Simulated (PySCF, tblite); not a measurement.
# C₄H₅GeO₃ radical: geometry, infrared bands and EPR parameters

What infrared bands and EPR parameters should C₄H₅GeO₃ radical (`O=C1OC=C[C]1[O][GeH3]`) show?

The runs use tblite 0.8.0 and PySCF 2.14.0, with density-fitted response routines of our own; the level of theory stands in each step. All values are computed, except where a source is named. Atoms are numbered from 0 throughout.

**1. The molecule as given**

13 atoms, charge 0, multiplicity 2; geometry from: force field or distance geometry start.

Bonds of the start (Å): O0–C1 1.27, C1–O2 1.37, O2–C3 1.39, C3–C4 1.32, C4–C5 1.49, C5–O6 1.40, O6–Ge7 1.79, C5–C1 1.48, C3–H8 1.08, C4–H9 1.08, Ge7–H10 1.54, Ge7–H11 1.55, Ge7–H12 1.55.

**2. Geometry optimisation with GFN2-xTB**

Job settings and geometry (Å):

```
{"job": {"kind": "relax", "xc": "GFN2-xTB", "basis": "xTB"}, "charge": 0, "multiplicity": 2}
O     -0.172000     1.489600     1.750800
C     -0.761800     0.757500     0.902300
O     -2.044300     0.296400     1.062100
C     -2.337300    -0.461900    -0.065100
C     -1.302300    -0.526100    -0.879600
C     -0.150200     0.264700    -0.355700
O      0.916900    -0.591600    -0.067800
Ge     2.311000     0.067600    -0.980500
H     -3.279300    -0.966300    -0.223500
H     -1.302500    -1.076500    -1.813800
H      2.601900     1.507800    -0.515900
H      3.547600    -0.827100    -0.734400
H      1.967900     0.066500    -2.489400
```

The run is started by

```sh
$ OMP_NUM_THREADS=1 python probes_run.py task.json out
```

The driver reads the jobs from task.json and runs them one after another.

**Question.** This job is followed by: GFN2-xTB harmonic vibrations, gas phase; UKS B3LYP, def2-TZVP-core on Ge, pcH-1 on C H O, non-relativistic, mean-field spin-orbit, GIAO. What will the session give for the following? strongest single infrared mode (GFN2-xTB); zero-point energy (GFN2-xTB); g(iso) (B3LYP); ⟨S²⟩; largest a(iso) (averaged by class); potential on the surface of density 0.002 e/bohr³, 1st and 99th percentile.

As calculated:

| quantity | value |
| --- | --- |
| strongest single infrared mode (GFN2-xTB) | 2078 cm⁻¹, 397 km/mol |
| zero-point energy (GFN2-xTB) | 48.1 kcal/mol |
| g(iso) (B3LYP) | 2.00374 |
| ⟨S²⟩ | 0.767 (exact 0.75) |
| largest a(iso) (averaged by class) | 13C on C3, 42.7 MHz |
| potential on the surface of density 0.002 e/bohr³, 1st and 99th percentile | -1.59 V and 1.62 V |

In words: The optimisation took 122 steps and gained 2.197 eV; among the close pairs (by a distance rule), C4–C5 changed most, from 1.492 to 1.402 Å. No mode is imaginary among the 33: a minimum at this level. The strongest single mode, at 2078 cm⁻¹, moves mainly H10 and H12. Unscaled tight-binding wavenumbers are off by several per cent, some by more. Its intensities can rank the bands wrongly. The largest spin populations lie on C3 (0.42 e), C5 (0.36 e). The isotropic g lies 1.4 ppt above the free-electron value. The hyperfine terms hold no scalar relativity, which the heavier nuclei need. The conformer search found further structures of the same energy, which may be mirror or relabelled copies of this one.

Wall-clock with 13 atoms in the input: PySCF, 4 min, on one thread of Arm Neoverse V2. Time covers all that its run computed. The hosts were shared with other jobs.
